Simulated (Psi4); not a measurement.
# SiHF3 (SMILES F[SiH](F)F): B2PLYP/def2-SVPD (density fitting for correlation)

What is the energy change on altering one bond length of SiHF3 at B2PLYP/def2-SVPD (density fitting for correlation)? 

Program for the calculation: Psi4 1.11.

2 further runs of the same task are left out: 2 set aside as unsound or not needed.

## Step 1: The molecule

The species is SiHF3 (5 atoms), meant as a singlet with charge 0. As SMILES, `F[SiH](F)F`. Geometry: relaxed at PBE0-D4/def2-TZVP.

Bond lengths: F1–Si2 1.573 Å, Si2–F3 1.573 Å, Si2–F4 1.573 Å, Si2–H5 1.461 Å. Angles: F1–Si2–F3 108.3°, F1–Si2–F4 108.3°, F3–Si2–F4 108.3°, F1–Si2–H5 110.7°, F3–Si2–H5 110.7°, F4–Si2–H5 110.7°.

## Step 2: The energy at B2PLYP/def2-SVPD (density fitting for correlation)

Contents of input.json:

```json
{
  "schema_name": "qcschema_input",
  "schema_version": 1,
  "molecule": {
    "schema_name": "qcschema_molecule",
    "schema_version": 2,
    "symbols": ["F", "Si", "F", "F", "H"],
    "geometry": [-0.84489655, -0.15533549, 2.81814857, 0.07691185, 0.00321253, -0.00340151, -1.12835547, 2.42149506, -1.24192801, -0.93711519, -2.38729101, -1.44979788, 2.83345535, 0.11791891, -0.12302117],
    "molecular_charge": 0,
    "molecular_multiplicity": 1,
    "fix_symmetry": "c1",
    "fix_com": true,
    "fix_orientation": true
  },
  "driver": "energy",
  "model": {
    "method": "b2plyp",
    "basis": "def2-SVPD"
  },
  "keywords": {
    "puream": true,
    "e_convergence": 1e-09,
    "d_convergence": 1e-08,
    "scf_type": "pk",
    "dft_radial_points": 99,
    "dft_spherical_points": 590,
    "num_frozen_docc": 8
  }
}
```

Started as:

```
$ psi4 --qcschema input.json -n 1 --memory 1600MB
```

stdout:

```text
[...]
  Running in c1 symmetry.
[...]
  Nuclear repulsion =  188.407850502799874
[...]
  Multiplicity = 1
[...]
  Nalpha       = 21
  Nbeta        = 21
[...]
    Number of basis functions: 101
[...]
   @RKS iter   1:  -588.85154133844173   -4.78710e-01   5.57126e-03 DIIS/ADIIS
[...]
   @RKS iter   9:  -588.95255329964937   -2.52385e-11   5.60491e-09 DIIS
[...]
    Orbital Energies [Eh]
    ---------------------
    Doubly Occupied:
       1A    -67.373496     2A    -25.395734     3A    -25.395696
       4A    -25.395677     5A     -5.767674     6A     -4.027695
       7A     -4.027694     8A     -4.024229     9A     -1.398590
      10A     -1.368378    11A     -1.368345    12A     -0.708328
      13A     -0.633030    14A     -0.633017    15A     -0.615749
      16A     -0.579815    17A     -0.579809    18A     -0.554611
      19A     -0.554593    20A     -0.538230    21A     -0.474738
[...]
  @RKS Final Energy:  -588.95255329964937
   => Energetics <=
    Nuclear Repulsion Energy =            188.4078505027998744
    One-Electron Energy =               -1193.7948196309962441
    Two-Electron Energy =                 441.6736174001249537
    DFT Exchange-Correlation Energy =     -25.2392015715779792
    Empirical Dispersion Energy =           0.0000000000000000
    VV10 Nonlocal Energy =                  0.0000000000000000
    Total Energy =                       -588.9525532996493666
[...]
 Multipole Moments:
 ------------------------------------------------------------------------------------
     Multipole            Electronic (a.u.)      Nuclear  (a.u.)        Total (a.u.)
 ------------------------------------------------------------------------------------
 L = 1.  Multiply by 2.5417464519 to convert [e a0] to [Debye]
 Dipole X            :         22.8808718          -22.2830836            0.5977882
 Dipole Y            :          0.9521947           -0.9272886            0.0249061
 Dipole Z            :         -0.9933474            0.9671618           -0.0261856
 Magnitude           :                                                    0.5988795
[...]
```

The result, in JSON:

```text
{
 "driver": "energy",
 "model": {
  "method": "b2plyp",
  "basis": "def2-SVPD"
 },
 "success": true,
 "return_result": -589.1729117080292,
 "properties": {
  "calcinfo_nbasis": 101,
  "calcinfo_nmo": 101,
  "calcinfo_nalpha": 21,
  "calcinfo_nbeta": 21,
  "calcinfo_natom": 5,
  "nuclear_repulsion_energy": 188.40785050279987,
  "return_energy": -589.1729117080292,
  "scf_one_electron_energy": -1193.7948196309962,
  "scf_two_electron_energy": 441.67361740012495,
  "scf_xc_energy": -25.23920157157798,
  "scf_dipole_moment": [0.5977881530461957, 0.024906064975978248, -0.026185578054057967],
  "scf_total_energy": -588.9525532996494,
  "scf_iterations": 9
 }
}
```

It took 23 s on 1 thread of Intel Xeon Platinum 8259CL at 2.50GHz (Skylake/Cascade Lake), shared host; peak memory 0.65 GiB.

## Step 3: The distorted shape at the same level

Contents of job.dat:

```
memory 1.6 GB

molecule {
  0 1
  F      0.196830     1.435823     2.409794
  Si     0.684630     1.519723     0.916694
  F      0.046830     2.799423     0.261294
  F     -0.495900    -1.263300    -0.767200
  H      2.143330     1.580423     0.853394
  symmetry c1
}

set {
  basis                def2-SVPD
  puream               true
  e_convergence        1e-09
  d_convergence        1e-08
  scf_type             pk
  dft_radial_points    99
  dft_spherical_points 590
  num_frozen_docc      8
}

energy('b2plyp')
```

Started as:

```
$ psi4 -n 1 job.dat job.out
```

job.out:

```text
[...]
  Running in c1 symmetry.
[...]
  Nuclear repulsion =  151.166411406034456
[...]
  Multiplicity = 1
[...]
  Nalpha       = 21
  Nbeta        = 21
[...]
    Number of basis functions: 101
[...]
   @RKS iter   1:  -588.43841141138773   -6.09137e-01   7.45635e-03 ADIIS/DIIS
[...]
   @RKS iter  15:  -588.69232518508352   -1.83036e-11   1.90105e-09 DIIS
[...]
    Orbital Energies [Eh]
    ---------------------
    Doubly Occupied:
       1A    -67.482283     2A    -25.477547     3A    -25.477497
       4A    -25.228288     5A     -5.873904     6A     -4.133663
       7A     -4.132631     8A     -4.129487     9A     -1.465187
      10A     -1.444308    11A     -1.121938    12A     -0.770513
      13A     -0.697661    14A     -0.678159    15A     -0.662447
      16A     -0.634216    17A     -0.622372    18A     -0.578284
      19A     -0.359772    20A     -0.359747    21A     -0.330732
[...]
  @RKS Final Energy:  -588.69232518508352
   => Energetics <=
    Nuclear Repulsion Energy =            151.1664114060344559
    One-Electron Energy =               -1118.3772725008291218
    Two-Electron Energy =                 403.6445287954353489
    DFT Exchange-Correlation Energy =     -25.1259928857242905
    Empirical Dispersion Energy =           0.0000000000000000
    VV10 Nonlocal Energy =                  0.0000000000000000
    Total Energy =                       -588.6923251850835186
[...]
 Multipole Moments:
 ------------------------------------------------------------------------------------
     Multipole            Electronic (a.u.)      Nuclear  (a.u.)        Total (a.u.)
 ------------------------------------------------------------------------------------
 L = 1.  Multiply by 2.5417464519 to convert [e a0] to [Debye]
 Dipole X            :         -0.8816057            2.6216727            1.7400670
 Dipole Y            :          1.6795292            0.8994290            2.5789582
 Dipole Z            :          1.1273547            0.3877344            1.5150892
 Magnitude           :                                                    3.4603979
[...]
```

Run time: 29 s. Hardware: 1 thread of Intel Xeon Platinum 8259CL at 2.50GHz (Skylake/Cascade Lake), shared host; peak memory 0.75 GiB.

## Step 4: Summary of results

At B2PLYP/def2-SVPD (density fitting for correlation), 8 core orbitals frozen:

| quantity | value |
| --- | --- |
| first shape: total energy | -589.17291 Eh |
| first shape: HOMO energy (SCF part's orbitals) | -12.92 eV |
| first shape: LUMO energy (SCF part's orbitals) | 1.22 eV |
| first shape: HOMO–LUMO gap (SCF part's orbitals) | 14.14 eV |
| distorted shape: total energy | -588.94303 Eh |
| distorted shape: HOMO energy (SCF part's orbitals) | -9.00 eV |
| distorted shape: LUMO energy (SCF part's orbitals) | -4.86 eV |
| distorted shape: HOMO–LUMO gap (SCF part's orbitals) | 4.14 eV |
| energy change with the Si2–F4 bond stretched from 1.573 to 3.460 Å | 6.255 eV |

With the Si2–F4 bond stretched from 1.573 to 3.460 Å the energy rises by 6.26 eV (144 kcal/mol). The first shape isn't relaxed at this level, so the change isn't measured from a minimum. A restricted reference can't describe the breaking bond well at this length.
